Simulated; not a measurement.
# CaMg: energy over the lattice constants a and c

Method: DFT PBEsol, scalar-relativistic, plane waves, PAW.

## (1) The structure to begin with

It takes space group P-6m2 (No. 187, hexagonal). The conventional cell has a = 3.668 Å, b = 3.668 Å, c = 5.622 Å, α = 90.00°, β = 90.00°, γ = 120.00°. Around Ca (site symmetry -6m2) lie 6 Mg at 3.52 Å and 6 Ca at 3.67 Å. Around Mg (site symmetry -6m2) lie 6 Ca at 3.52 Å and 6 Mg at 3.67 Å.

Structure file:

```
Ca Mg
1.0
     3.66812    0.00000    0.00000
    -1.83406    3.17668    0.00000
     0.00000    0.00000    5.62230
Ca Mg
1 1
Cartesian
  0.0000 0.0000 2.8111
  1.8341 1.0589 0.0000
```

Source of the structure: the Materials Project (structure only). Such an entry need not be the stable form.

## (6) Plan of the scan

The energy is mapped over the lattice constants a and c of the conventional cell.

The axes are (1) lattice constant a (and b): 7 values from 3.535 to 3.754 Å; (2) lattice constant c: 7 values from 5.252 to 5.804 Å.

Nothing else is relaxed (symmetry fixes all fractional coordinates). Energies count from the relaxed crystal. Points are written as (first, second).

(The set-up runs are not shown.)

## (7) Point (3.754 Å, 5.804 Å)

The input, input.yaml:

```yaml
crystal:
  lattice:
    - [3.7537, 0.0, 0.0]
    - [-1.87685, 3.2507995582, 0.0]
    - [0.0, 0.0, 5.8045]
  atoms:
    - { symbol: Ca, position: [0.0, 0.0, 0.5] }
    - { symbol: Mg, position: [0.6666666667, 0.3333333333, 0.0] }
basis:
  ecutwfc: 520.0
kpoints:
  mp_grid: { grid: [15, 15, 8] }
hamiltonian:
  xc: pbesol
scf:
  occupations: { method: gaussian, width: 0.15 }
output:
  forces: true
  stress: true
  eigenvalues: true
```

Launch:

```
dft run input.yaml --threads 1 --pin off --max-ram 2048MiB --backend cpu --events-out ev --progress --plain --runs-dir out
```

What time and memory should one allow on 1 thread of Arm Neoverse V2, shared host?

About 13 s, with a peak of 0.47 GiB.
